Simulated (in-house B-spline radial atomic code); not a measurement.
**Ts⁷⁵⁺: excited configurations in jj coupling**

How much energy does it take to promote electrons of Ts⁷⁵⁺ to other shells? Each configuration is solved by itself and compared with the reference.

Method: Dirac-Hartree-Fock, average of configuration, Fermi nucleus, basis-set limit. Code: in-house B-spline radial atomic code version 1.

## 1. The atom as given

```
element       : tennessine (Z = 117)
charge        : +75
electrons     : 42
configuration : 1s2 2s2 2p6 3s2 3p6 3d10 4s2 4p6 4d-4 4d+2
Hamiltonian   : Dirac-Coulomb
nucleus       : Fermi, rms radius 6.129 fm
```

In configurations, a minus sign after the shell means j = l − 1/2 and a plus sign j = l + 1/2; the count of electrons follows.

The configuration is taken from the isoelectronic series, and need not be the lowest at this charge.

Settings, as recorded:

```ini
Z = 117
electrons = 42.0
configuration = 1s2 2s2 2p6 3s2 3p6 3d10 4s2 4p6 4d-4 4d+2
hamiltonian = dirac
method = hf
spin_polarised = False
nucleus = fermi
rms_radius = 6.128898200322215
mass_number = 294
atomic_mass = 294.21084
speed_of_light = 137.035999084
```

From the earlier run of the reference: total energy -48347.591869 hartree. Levels, eight at most:

| orbital | occupation | energy (eV) | <r> (bohr) |
| --- | --- | --- | --- |
| 3p3/2 | 4 | -13129.9 | 0.1138 |
| 3d3/2 | 4 | -12339.1 | 0.09669 |
| 3d5/2 | 6 | -11760.6 | 0.1032 |
| 4s1/2 | 2 | -7946.47 | 0.1997 |
| 4p1/2 | 2 | -7708.13 | 0.1939 |
| 4p3/2 | 4 | -6494.91 | 0.2297 |
| 4d3/2 | 4 | -6137.31 | 0.2172 |
| 4d5/2 | 2 | -5936.33 | 0.2259 |

## 2. Configuration 1s2 2s2 2p6 3s2 3p6 3d10 4s2 4p6 4d-2 4d+3 6g-1

Settings: those of step 1 with these lines changed.

```diff
@@ -2,3 +2,3 @@
 electrons = 42.0
-configuration = 1s2 2s2 2p6 3s2 3p6 3d10 4s2 4p6 4d-4 4d+2
+configuration = 1s2 2s2 2p6 3s2 3p6 3d10 4s2 4p6 4d-2 4d+3 6g-1
 hamiltonian = dirac
```

Main fields of the result record, rounded:

```text
{
  "status": "converged",
  "scf [iteration, energy, orbital gradient]": [
    [1, -47989.4713563, 20.0],
    [2, -48194.4787218, 1.97],
    [3, -48196.816742, 0.87],
    [4, -48197.2719118, 0.384],
    [5, -48197.3798403, 0.0462],
    [6, -48197.3814357, 0.000233],
    [7, -48197.3814358, 4.88e-06],
    [8, -48197.3814358, 5.26e-08]
  ],
  "energy [hartree]": {"total": -48197.3814358, "kinetic": 75104.0229348, "nuclear": -130430.191784, "coulomb": 7649.52730065, "exact_exchange": -520.739887361},
  "breit [hartree]": {"gaunt": 100.8959, "retardation": -9.696799, "frequency_dependence": -3.084975},
  "qed [hartree]": {"uehling": -43.57029, "wichmann_kroll": 2.806788},
  "recoil [hartree]": 0.04268433,
  "orbitals [hartree, bohr; first row names the columns]": [
    ["name", "occ", "eps", "<r>"],
    ["1s1/2", 2.0, -8172.3507, 0.0089869],
    ["2s1/2", 2.0, -1852.7738, 0.036768],
    ["2p1/2", 2.0, -1815.2816, 0.028043],
    ["2p3/2", 4.0, -1298.8449, 0.042327],
    ["3s1/2", 2.0, -633.89818, 0.097424],
    ["3p1/2", 2.0, -615.24818, 0.089481],
    ["3p3/2", 4.0, -485.3013, 0.11365],
    ["3d3/2", 4.0, -456.13658, 0.096705],
    ["3d5/2", 6.0, -435.16371, 0.10305],
    ["4s1/2", 2.0, -293.97785, 0.19931],
    ["4p1/2", 2.0, -284.71116, 0.19338],
    ["4p3/2", 4.0, -240.61192, 0.22896],
    ["4d3/2", 2.0, -227.40939, 0.21631],
    ["4d5/2", 3.0, -220.04648, 0.22503],
    ["6g7/2", 1.0, -82.592028, 0.55482]
  ],
  "sum_r [bohr^k]": {"-1": 1116.214, "1": 5.5142, "2": 1.277687},
  "energy_minus_base [hartree]": 150.210433
}
```

Wall time 0.97 s (1 thread, shared host).

energy_minus_base is the energy less that of the reference run.

## 3. 1s2 2s2 2p6 3s2 3p6 3d10 4s2 4p-2 4p+3 4d-1 4d+5 5f+1

Settings: those of step 2 with these lines changed.

```diff
@@ -2,3 +2,3 @@
 electrons = 42.0
-configuration = 1s2 2s2 2p6 3s2 3p6 3d10 4s2 4p6 4d-2 4d+3 6g-1
+configuration = 1s2 2s2 2p6 3s2 3p6 3d10 4s2 4p-2 4p+3 4d-1 4d+5 5f+1
 hamiltonian = dirac
```

Results of the run:

```text
{
  "status": "converged",
  "scf [iteration, energy, orbital gradient]": [
    [1, -48003.8352371, 20.5],
    [2, -48208.4581209, 1.98],
    [3, -48210.855307, 0.872],
    [4, -48211.3195817, 0.383],
    [5, -48211.4289084, 0.0474],
    [6, -48211.430586, 0.000283],
    [7, -48211.430586, 4.7e-06],
    [8, -48211.430586, 4.96e-08]
  ],
  "energy [hartree]": {"total": -48211.430586, "kinetic": 75083.1911257, "nuclear": -130456.729135, "coulomb": 7682.57147651, "exact_exchange": -520.464053232},
  "breit [hartree]": {"gaunt": 100.6568, "retardation": -9.677548, "frequency_dependence": -3.036674},
  "qed [hartree]": {"uehling": -43.57048, "wichmann_kroll": 2.806602},
  "recoil [hartree]": 0.04247632,
  "orbitals [hartree, bohr; first row names the columns]": [
    ["name", "occ", "eps", "<r>"],
    ["1s1/2", 2.0, -8172.0146, 0.0089867],
    ["2s1/2", 2.0, -1851.9677, 0.036765],
    ["2p1/2", 2.0, -1814.5291, 0.028036],
    ["2p3/2", 4.0, -1298.054, 0.042327],
    ["3s1/2", 2.0, -632.9336, 0.097446],
    ["3p1/2", 2.0, -614.25748, 0.089497],
    ["3p3/2", 4.0, -484.38348, 0.1138],
    ["3d3/2", 4.0, -455.02577, 0.096746],
    ["3d5/2", 6.0, -434.4002, 0.10307],
    ["4s1/2", 2.0, -293.05784, 0.19934],
    ["4p1/2", 2.0, -283.59333, 0.19341],
    ["4p3/2", 3.0, -240.26135, 0.22894],
    ["4d3/2", 1.0, -226.60719, 0.21647],
    ["4d5/2", 5.0, -219.23622, 0.22523],
    ["5f7/2", 1.0, -124.78958, 0.37679]
  ],
  "sum_r [bohr^k]": {"-1": 1116.441, "1": 5.343168, "2": 1.094912},
  "energy_minus_base [hartree]": 136.161283
}
```

Run time: 0.97 s. Hardware: 1 thread, shared host.

## 4. Configuration 1s2 2s2 2p6 3s2 3p6 3d10 4s2 4p6 4d-3 4d+2 5f-1

Settings: those of step 3 with these lines changed.

```diff
@@ -2,3 +2,3 @@
 electrons = 42.0
-configuration = 1s2 2s2 2p6 3s2 3p6 3d10 4s2 4p-2 4p+3 4d-1 4d+5 5f+1
+configuration = 1s2 2s2 2p6 3s2 3p6 3d10 4s2 4p6 4d-3 4d+2 5f-1
 hamiltonian = dirac
```

Results of the run:

```text
{
  "status": "converged",
  "scf [iteration, energy, orbital gradient]": [
    [1, -48040.7228586, 20.9],
    [2, -48245.0098885, 1.99],
    [3, -48247.3641544, 0.879],
    [4, -48247.8217378, 0.386],
    [5, -48247.9300458, 0.0479],
    [6, -48247.9316597, 0.000248],
    [7, -48247.9316598, 5.01e-06],
    [8, -48247.9316598, 5.23e-08]
  ],
  "energy [hartree]": {"total": -48247.9316598, "kinetic": 75170.5190341, "nuclear": -130592.246399, "coulomb": 7696.38478298, "exact_exchange": -522.589077595},
  "breit [hartree]": {"gaunt": 101.0598, "retardation": -9.709775, "frequency_dependence": -3.078274},
  "qed [hartree]": {"uehling": -43.56743, "wichmann_kroll": 2.806611},
  "recoil [hartree]": 0.04260403,
  "orbitals [hartree, bohr; first row names the columns]": [
    ["name", "occ", "eps", "<r>"],
    ["1s1/2", 2.0, -8170.9452, 0.0089869],
    ["2s1/2", 2.0, -1851.4083, 0.036769],
    ["2p1/2", 2.0, -1813.9826, 0.028045],
    ["2p3/2", 4.0, -1297.4252, 0.042328],
    ["3s1/2", 2.0, -632.72248, 0.097448],
    ["3p1/2", 2.0, -614.11519, 0.0895],
    ["3p3/2", 4.0, -484.16173, 0.11368],
    ["3d3/2", 4.0, -455.1442, 0.096733],
    ["3d5/2", 6.0, -433.91239, 0.10311],
    ["4s1/2", 2.0, -293.11987, 0.19944],
    ["4p1/2", 2.0, -284.16025, 0.19355],
    ["4p3/2", 4.0, -239.67042, 0.22921],
    ["4d3/2", 3.0, -226.62707, 0.2166],
    ["4d5/2", 2.0, -219.21599, 0.22529],
    ["5f5/2", 1.0, -125.83438, 0.37268]
  ],
  "sum_r [bohr^k]": {"-1": 1117.599, "1": 5.327012, "2": 1.085322},
  "energy_minus_base [hartree]": 99.6602092
}
```

Run time: 0.93 s. Hardware: 1 thread, shared host.

## 5. 1s2 2s2 2p6 3s2 3p6 3d10 4s2 4p6 4d-3 4d+2 6f-1

Settings: those of step 4 with these lines changed.

```diff
@@ -2,3 +2,3 @@
 electrons = 42.0
-configuration = 1s2 2s2 2p6 3s2 3p6 3d10 4s2 4p6 4d-3 4d+2 5f-1
+configuration = 1s2 2s2 2p6 3s2 3p6 3d10 4s2 4p6 4d-3 4d+2 6f-1
 hamiltonian = dirac
```

Results of the run:

```text
{
  "status": "converged",
  "scf [iteration, energy, orbital gradient]": [
    [1, -48000.915352, 20.9],
    [2, -48205.3909928, 1.98],
    [3, -48207.6825454, 0.877],
    [4, -48208.1297074, 0.386],
    [5, -48208.236108, 0.0474],
    [6, -48208.2376499, 0.000263],
    [7, -48208.2376499, 4.74e-06],
    [8, -48208.2376499, 6.27e-08]
  ],
  "energy [hartree]": {"total": -48208.2376499, "kinetic": 75130.8858062, "nuclear": -130474.087916, "coulomb": 7657.15365755, "exact_exchange": -522.189197206},
  "breit [hartree]": {"gaunt": 101.0286, "retardation": -9.703849, "frequency_dependence": -3.078972},
  "qed [hartree]": {"uehling": -43.56855, "wichmann_kroll": 2.806684},
  "recoil [hartree]": 0.04261841,
  "orbitals [hartree, bohr; first row names the columns]": [
    ["name", "occ", "eps", "<r>"],
    ["1s1/2", 2.0, -8171.9641, 0.0089869],
    ["2s1/2", 2.0, -1852.4417, 0.03677],
    ["2p1/2", 2.0, -1815.0123, 0.028046],
    ["2p3/2", 4.0, -1298.4605, 0.042328],
    ["3s1/2", 2.0, -633.72625, 0.09744],
    ["3p1/2", 2.0, -615.11611, 0.089491],
    ["3p3/2", 4.0, -485.1448, 0.11366],
    ["3d3/2", 4.0, -456.12335, 0.096714],
    ["3d5/2", 6.0, -434.91555, 0.10309],
    ["4s1/2", 2.0, -293.96727, 0.19935],
    ["4p1/2", 2.0, -285.01276, 0.19346],
    ["4p3/2", 4.0, -240.47085, 0.22905],
    ["4d3/2", 3.0, -227.43951, 0.21639],
    ["4d5/2", 2.0, -220.02427, 0.2251],
    ["6f5/2", 1.0, -86.134093, 0.5818]
  ],
  "sum_r [bohr^k]": {"-1": 1116.589, "1": 5.53385, "2": 1.310571},
  "energy_minus_base [hartree]": 139.354219
}
```

Wall time 0.94 s (1 thread, shared host).

## 6. Configuration 1s2 2s2 2p6 3s2 3p6 3d10 4s2 4p6 4d-1 4d+4 8f+1

Settings: those of step 5 with these lines changed.

```diff
@@ -2,3 +2,3 @@
 electrons = 42.0
-configuration = 1s2 2s2 2p6 3s2 3p6 3d10 4s2 4p6 4d-3 4d+2 6f-1
+configuration = 1s2 2s2 2p6 3s2 3p6 3d10 4s2 4p6 4d-1 4d+4 8f+1
 hamiltonian = dirac
```

Results of the run:

```text
{
  "status": "converged",
  "scf [iteration, energy, orbital gradient]": [
    [1, -47946.1796556, 19.9],
    [2, -48152.0601616, 1.96],
    [3, -48154.351346, 0.867],
    [4, -48154.7987395, 0.382],
    [5, -48154.9052871, 0.0456],
    [6, -48154.9068244, 0.000249],
    [7, -48154.9068245, 4.5e-06],
    [8, -48154.9068245, 5.37e-08]
  ],
  "energy [hartree]": {"total": -48154.9068245, "kinetic": 75045.9836861, "nuclear": -130284.429499, "coulomb": 7605.14504887, "exact_exchange": -521.606060094},
  "breit [hartree]": {"gaunt": 100.8146, "retardation": -9.699159, "frequency_dependence": -3.090934},
  "qed [hartree]": {"uehling": -43.5716, "wichmann_kroll": 2.806866},
  "recoil [hartree]": 0.04258278,
  "orbitals [hartree, bohr; first row names the columns]": [
    ["name", "occ", "eps", "<r>"],
    ["1s1/2", 2.0, -8173.6048, 0.0089869],
    ["2s1/2", 2.0, -1853.9726, 0.036767],
    ["2p1/2", 2.0, -1816.4168, 0.02804],
    ["2p3/2", 4.0, -1300.0986, 0.042326],
    ["3s1/2", 2.0, -635.02245, 0.09742],
    ["3p1/2", 2.0, -616.32443, 0.089481],
    ["3p3/2", 4.0, -486.43939, 0.11365],
    ["3d3/2", 4.0, -457.11026, 0.096711],
    ["3d5/2", 6.0, -436.36989, 0.10304],
    ["4s1/2", 2.0, -295.0078, 0.19924],
    ["4p1/2", 2.0, -285.41334, 0.19328],
    ["4p3/2", 4.0, -241.75343, 0.2288],
    ["4d3/2", 1.0, -228.35663, 0.21618],
    ["4d5/2", 4.0, -221.0731, 0.22486],
    ["8f7/2", 1.0, -47.368189, 1.1236]
  ],
  "sum_r [bohr^k]": {"-1": 1114.968, "1": 6.089857, "2": 2.356134},
  "energy_minus_base [hartree]": 192.685045
}
```

It took 0.97 s on 1 thread, shared host.

## 7. Run with 1s2 2s2 2p6 3s2 3p6 3d10 4s2 4p6 4d-2 4d+4

Settings: those of step 6 with these lines changed.

```diff
@@ -2,3 +2,3 @@
 electrons = 42.0
-configuration = 1s2 2s2 2p6 3s2 3p6 3d10 4s2 4p6 4d-1 4d+4 8f+1
+configuration = 1s2 2s2 2p6 3s2 3p6 3d10 4s2 4p6 4d-2 4d+4
 hamiltonian = dirac
```

Results of the run:

```text
{
  "status": "converged",
  "scf [iteration, energy, orbital gradient]": [
    [1, -48128.7255851, 19.9],
    [2, -48330.1688376, 1.95],
    [3, -48332.5224363, 0.862],
    [4, -48332.9786007, 0.379],
    [5, -48333.0861991, 0.0462],
    [6, -48333.0878317, 0.000247],
    [7, -48333.0878318, 4.95e-06],
    [8, -48333.0878318, 5.34e-08]
  ],
  "energy [hartree]": {"total": -48333.0878318, "kinetic": 75237.7698194, "nuclear": -130799.250958, "coulomb": 7754.8724229, "exact_exchange": -526.479116394},
  "breit [hartree]": {"gaunt": 101.1349, "retardation": -9.743576, "frequency_dependence": -3.088153},
  "qed [hartree]": {"uehling": -43.56296, "wichmann_kroll": 2.806321},
  "recoil [hartree]": 0.04261522,
  "orbitals [hartree, bohr; first row names the columns]": [
    ["name", "occ", "eps", "<r>"],
    ["1s1/2", 2.0, -8169.1417, 0.0089869],
    ["2s1/2", 2.0, -1849.6374, 0.036772],
    ["2p1/2", 2.0, -1812.0789, 0.028045],
    ["2p3/2", 4.0, -1295.7868, 0.042335],
    ["3s1/2", 2.0, -631.28704, 0.097477],
    ["3p1/2", 2.0, -612.55666, 0.089536],
    ["3p3/2", 4.0, -482.83123, 0.11376],
    ["3d3/2", 4.0, -453.47867, 0.096804],
    ["3d5/2", 6.0, -432.65089, 0.10316],
    ["4s1/2", 2.0, -292.18736, 0.1997],
    ["4p1/2", 2.0, -282.78815, 0.19378],
    ["4p3/2", 4.0, -239.11347, 0.22952],
    ["4d3/2", 2.0, -225.60609, 0.217],
    ["4d5/2", 4.0, -218.3454, 0.22577]
  ],
  "sum_r [bohr^k]": {"-1": 1119.368, "1": 5.194298, "2": 0.9921789},
  "energy_minus_base [hartree]": 14.5040372
}
```

Run time: 0.72 s. Hardware: 1 thread, shared host.

## 8. Configuration 1s2 2s2 2p6 3s2 3p6 3d10 4s2 4p6 4d+6

Settings: those of step 7 with these lines changed.

```diff
@@ -2,3 +2,3 @@
 electrons = 42.0
-configuration = 1s2 2s2 2p6 3s2 3p6 3d10 4s2 4p6 4d-2 4d+4
+configuration = 1s2 2s2 2p6 3s2 3p6 3d10 4s2 4p6 4d+6
 hamiltonian = dirac
```

Results of the run:

```text
{
  "status": "converged",
  "scf [iteration, energy, orbital gradient]": [
    [1, -48113.1995285, 18.3],
    [2, -48316.3005407, 1.63],
    [3, -48318.3360149, 0.719],
    [4, -48318.7369402, 0.317],
    [5, -48318.8340378, 0.0369],
    [6, -48318.8352917, 0.000212],
    [7, -48318.8352917, 5.83e-06],
    [8, -48318.8352917, 6.13e-08]
  ],
  "energy [hartree]": {"total": -48318.8352917, "kinetic": 75193.0079978, "nuclear": -130727.704982, "coulomb": 7748.14685766, "exact_exchange": -532.285164823},
  "breit [hartree]": {"gaunt": 100.9877, "retardation": -9.743693, "frequency_dependence": -3.099225},
  "qed [hartree]": {"uehling": -43.56514, "wichmann_kroll": 2.806448},
  "recoil [hartree]": 0.042601,
  "orbitals [hartree, bohr; first row names the columns]": [
    ["name", "occ", "eps", "<r>"],
    ["1s1/2", 2.0, -8169.7662, 0.0089869],
    ["2s1/2", 2.0, -1850.1433, 0.03677],
    ["2p1/2", 2.0, -1812.4621, 0.02804],
    ["2p3/2", 4.0, -1296.398, 0.042332],
    ["3s1/2", 2.0, -631.59089, 0.097464],
    ["3p1/2", 2.0, -612.77976, 0.089533],
    ["3p3/2", 4.0, -483.14658, 0.11376],
    ["3d3/2", 4.0, -453.50137, 0.096813],
    ["3d5/2", 6.0, -433.10511, 0.10301],
    ["4s1/2", 2.0, -292.34611, 0.19964],
    ["4p1/2", 2.0, -282.30606, 0.19367],
    ["4p3/2", 4.0, -239.5427, 0.22936],
    ["4d5/2", 6.0, -218.53321, 0.22575]
  ],
  "sum_r [bohr^k]": {"-1": 1118.757, "1": 5.209817, "2": 0.9998009},
  "energy_minus_base [hartree]": 28.7565773
}
```

It took 0.62 s on 1 thread, shared host.

## 9. The excitation energies

| net move | configuration | energy above the reference (eV) | largest <r> (bohr) |
| --- | --- | --- | --- |
| 2×4d3/2 → 2×4d5/2 | 1s2 2s2 2p6 3s2 3p6 3d10 4s2 4p6 4d-2 4d+4 | 394.67 | 0.230 |
| 4×4d3/2 → 4×4d5/2 | 1s2 2s2 2p6 3s2 3p6 3d10 4s2 4p6 4d+6 | 782.51 | 0.229 |
| 4d3/2 → 5f5/2 | 1s2 2s2 2p6 3s2 3p6 3d10 4s2 4p6 4d-3 4d+2 5f-1 | 2711.89 | 0.373 |
| 3×4d3/2, 4p3/2 → 3×4d5/2, 5f7/2 | 1s2 2s2 2p6 3s2 3p6 3d10 4s2 4p-2 4p+3 4d-1 4d+5 5f+1 | 3705.14 | 0.377 |
| 4d3/2 → 6f5/2 | 1s2 2s2 2p6 3s2 3p6 3d10 4s2 4p6 4d-3 4d+2 6f-1 | 3792.02 | 0.582 |
| 2×4d3/2 → 4d5/2, 6g7/2 | 1s2 2s2 2p6 3s2 3p6 3d10 4s2 4p6 4d-2 4d+3 6g-1 | 4087.43 | 0.555 |
| 3×4d3/2 → 2×4d5/2, 8f7/2 | 1s2 2s2 2p6 3s2 3p6 3d10 4s2 4p6 4d-1 4d+4 8f+1 | 5243.23 | 1.12 |

**Reading.** The lowest of them is 2×4d3/2 → 2×4d5/2 at 394.67 eV and the highest 3×4d3/2 → 2×4d5/2, 8f7/2 at 5243.23 eV. These are averages over configurations, without correlation, not spectroscopic levels.
